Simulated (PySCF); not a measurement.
# C4H3F3Si: the cost of one run

The runs use PySCF 2.14.0, with density-fitted response routines of our own; the level of theory stands in each step. All values are computed, except where a source is named. Atoms are numbered from 0 throughout.

## Step 1: The starting structure

11 atoms, charge 0, multiplicity 1; geometry from: PBE0-D3(BJ)/def2-SVP.

Bonds of the start (Å): C0–C1 1.34, C1–F2 1.33, C1–C3 1.43, C3–C4 1.22, C4–Si5 1.81, Si5–F6 1.61, Si5–F7 1.61, C0–H8 1.09, C0–H9 1.09, Si5–H10 1.47.

## Step 2: X-ray photoelectron lines: SCAN, X2C

Job settings and geometry (Å):

```
{"job": {"kind": "xps"}, "charge": 0, "multiplicity": 1}
C     -1.782343     0.890939     1.957143
C     -1.374574    -0.217483     1.334334
F     -1.941050    -1.397791     1.587968
C     -0.328612    -0.267522     0.366023
C      0.571583    -0.298418    -0.457126
Si     1.889234    -0.392912    -1.700801
F      3.300093    -0.036624    -1.013205
F      1.626374     0.728434    -2.824730
H     -1.307668     1.846557     1.737170
H     -2.591555     0.843331     2.687888
H      1.978474    -1.717334    -2.339995
```

Level: delta-SCF UKS SCAN, pcX-2 on the ionised atom, pcseg-1 elsewhere, spin-free X2C.

Launch:

```
OMP_NUM_THREADS=1 python probes_run.py task.json out
```

The driver reads the jobs from task.json and runs them one after another.

Q: Estimate the wall time and peak memory of this first job on 1 thread of Arm Neoverse V2, shared host.

About 52 s, with a peak of 0.69 GiB.
